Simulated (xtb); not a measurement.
**C2H7BFSe− (SMILES [BH3-]C(F)[Se]C) at GFN0-xTB**

Aim: a structure relaxation of C2H7BFSe−. 

The results are computed with xtb 6.7.1.

4 further runs of the same task are left out: 4 set aside as unsound or not needed.

## Step 1: The molecule

C2H7BFSe− has 12 atoms, charge -1, and is taken as a singlet. As SMILES, `[BH3-]C(F)[Se]C`. All atoms were displaced at random from a relaxed shape. The run starts from this shape.

Bond lengths: B1–C2 1.614 Å, C2–F3 1.428 Å, C2–Se4 1.879 Å, Se4–C5 1.948 Å, B1–H6 1.243 Å, B1–H7 1.140 Å, B1–H8 1.264 Å, C2–H9 1.213 Å, C5–H10 1.136 Å, C5–H11 1.048 Å, C5–H12 1.089 Å. Some angles: B1–C2–F3 125.1°, B1–C2–Se4 119.2°, F3–C2–Se4 109.1°, C2–Se4–C5 93.3°, B1–C2–H9 99.9°, F3–C2–H9 99.1°, Se4–C2–H9 96.2°, C2–B1–H6 108.7°, C2–B1–H7 114.7°, C2–B1–H8 106.9°.

## Step 2: A structure relaxation at GFN0-xTB

Contents of start.xyz:

```xyz
12
start
B     -1.14214000    -0.14605000     0.95329000
C      0.31564000    -0.80916000     0.74998000
F      0.55602000    -2.16109000     0.35942000
Se     1.73745000     0.26582000     0.15643000
C      0.78397000     0.83631000    -1.44404000
H     -1.79092000    -0.84739000     1.74915000
H     -1.12731000     0.92451000     1.34593000
H     -1.74603000    -0.24263000    -0.15256000
H      0.67658000    -0.87634000     1.90580000
H      1.19281000     1.84442000    -1.77159000
H     -0.22151000     0.99068000    -1.19192000
H      0.86988000     0.10932000    -2.25001000
```

Launch:

```sh
$ xtb start.xyz --chrg -1 --gfn 0 -o tight > start.out
```

Standard output:

```text
* xtb version 6.7.1
[...]
          :  # basis functions                  40          :
[...]
          :  # electrons                        32          :
[...]
 Zeroth order Hamiltonian       ...        0 min,  0.001 sec ( 11.724%)
[...]
   *** GEOMETRY OPTIMIZATION CONVERGED AFTER 33 ITERATIONS ***
[...]
         ::                     SUMMARY                     ::
         :::::::::::::::::::::::::::::::::::::::::::::::::::::
         :: total energy             -18.014372649011 Eh    ::
         :: gradient norm              0.000123290273 Eh/a0 ::
         :: HOMO-LUMO gap              3.955433327777 eV    ::
         ::.................................................::
         :: H0 energy                -16.940568495124 Eh    ::
         :: repulsion energy           0.141409900052 Eh    ::
         :: electrostat energy        -1.185952622254 Eh    ::
         :: -> Gsolv                   0.000000000000 Eh    ::
         ::    -> Gsasa                0.000000000000 Eh    ::
         ::    -> Gshift               0.000000000000 Eh    ::
         :: dispersion energy         -0.003546768516 Eh    ::
         :: short-range corr.         -0.025714663169 Eh    ::
         :: add. restraining           0.000000000000 Eh    ::
         :: total charge              -1.000000000000 e     ::
         :::::::::::::::::::::::::::::::::::::::::::::::::::::
[...]
        16        2.0000           -0.3936426             -10.7116 (HOMO)
        17                         -0.2482831              -6.7561 (LUMO)
[...]
     #   Z          covCN         q      C6AA      α(0)
     1   5 B        3.671    -0.269    42.610    10.458
     2   6 C        3.563     0.249    19.417     6.479
     3   9 F        0.803    -0.306    12.436     4.062
     4  34 Se       1.957    -0.452   242.970    27.234
     5   6 C        3.741    -0.191    27.202     7.530
     6   1 H        0.923    -0.018     3.400     2.883
     7   1 H        0.925    -0.004     3.127     2.765
     8   1 H        0.925     0.019     2.746     2.592
     9   1 H        0.925    -0.063     4.420     3.288
    10   1 H        0.925    -0.004     3.129     2.766
    11   1 H        0.925     0.017     2.782     2.608
    12   1 H        0.925     0.022     2.700     2.569
[...]
     #   Z sym  total        # sym  WBO       # sym  WBO       # sym  WBO
 ---------------------------------------------------------------------------
     1   5 B    3.428 --     7 H    0.848     8 H    0.846     6 H    0.844
                             2 C    0.844
     2   6 C    3.718 --     4 Se   0.996     9 H    0.965     3 F    0.890
                             1 B    0.844
     3   9 F    0.999 --     2 C    0.890
     4  34 Se   2.157 --     5 C    1.027     2 C    0.996
     5   6 C    3.977 --     4 Se   1.027    11 H    0.975    12 H    0.974
                            10 H    0.971
     6   1 H    0.853 --     1 B    0.844
     7   1 H    0.851 --     1 B    0.848
     8   1 H    0.848 --     1 B    0.846
     9   1 H    1.016 --     2 C    0.965
    10   1 H    0.982 --     5 C    0.971
[...]
          | TOTAL ENERGY              -18.014372649011 Eh   |
          | GRADIENT NORM               0.000123290273 Eh/α |
          | HOMO-LUMO GAP               3.955433327777 eV   |
           -------------------------------------------------
[...]
```

Standard error:

```text
normal termination of xtb
```

It also wrote xtbopt.xyz:

```text
12
 energy: -18.014372649011 gnorm: 0.000123290273 xtb: 6.7.1
B           -1.16595555108198       -0.24909567000982        0.96285160040913
C            0.36185187159291       -0.78820921793571        0.97715591139439
F            0.39661074278003       -2.06982034928862        0.46717472279607
Se           1.74318142880530        0.29154129858881        0.06526341144158
C            0.78439982406795        0.90041866684660       -1.52005813535804
H           -1.81771412762406       -0.99542770695862        1.65203457137156
H           -1.19025467606717        0.85853219013597        1.43312216436540
H           -1.60575352102613       -0.24291225728088       -0.15653551262074
H            0.73330033736970       -0.88400906649371        1.99836109027091
H            1.49934021593131        1.44935446666229       -2.13619547111110
H           -0.03469626763874        1.56488726880296       -1.24542641865962
H            0.40012972289091        0.05314037693065       -2.08786793429952
```

Wall time 0.27 s (1 thread of Intel Xeon at 2.50GHz (Skylake/Cascade Lake), shared host).

The path in brief:

```
step  energy from the first frame kept (eV)
   0                                 0.0000
   2                                -0.7060
   4                                -0.7428
   6                                -0.7456
   8                                -0.7489
  10                                -0.7523
  12                                -0.7540
  14                                -0.7544
  16                                -0.7556
  18                                -0.7565
  20                                -0.7577
  22                                -0.7582
  24                                -0.7585
  26                                -0.7587
  28                                -0.7588
  30                                -0.7590
  32                                -0.7590
```

After the run. Bond lengths: B1–C2 1.620 Å, C2–F3 1.380 Å, C2–Se4 1.976 Å, Se4–C5 1.950 Å, B1–H6 1.207 Å, B1–H7 1.204 Å, B1–H8 1.203 Å, C2–H9 1.091 Å, C5–H10 1.092 Å, C5–H11 1.090 Å, C5–H12 1.090 Å. Some angles: B1–C2–F3 109.2°, B1–C2–Se4 118.2°, F3–C2–Se4 108.6°, C2–Se4–C5 101.7°, B1–C2–H9 111.0°, F3–C2–H9 104.8°, Se4–C2–H9 104.0°, C2–B1–H6 107.4°, C2–B1–H7 108.8°, C2–B1–H8 110.8°.

## Step 3: Results

Level: GFN0-xTB.

| quantity | value |
| --- | --- |
| total energy at the end | -18.01437 Eh |
| HOMO energy | -10.71 eV |
| LUMO energy | -6.76 eV |
| HOMO–LUMO gap | 3.96 eV |
| dispersion energy | -9.31 kJ/mol |
| mean polarisability (D4 model) | 75.2 bohr³ |

What this shows: At the final geometry: Bond lengths: B1–C2 1.620 Å, C2–F3 1.380 Å, C2–Se4 1.976 Å, Se4–C5 1.950 Å, B1–H6 1.207 Å, B1–H7 1.204 Å, B1–H8 1.203 Å, C2–H9 1.091 Å, C5–H10 1.092 Å, C5–H11 1.090 Å, C5–H12 1.090 Å. Some angles: B1–C2–F3 109.2°, B1–C2–Se4 118.2°, F3–C2–Se4 108.6°, C2–Se4–C5 101.7°, B1–C2–H9 111.0°, F3–C2–H9 104.8°, Se4–C2–H9 104.0°, C2–B1–H6 107.4°, C2–B1–H7 108.8°, C2–B1–H8 110.8°. The optimisation took 33 steps and changed the energy by -0.759 eV.
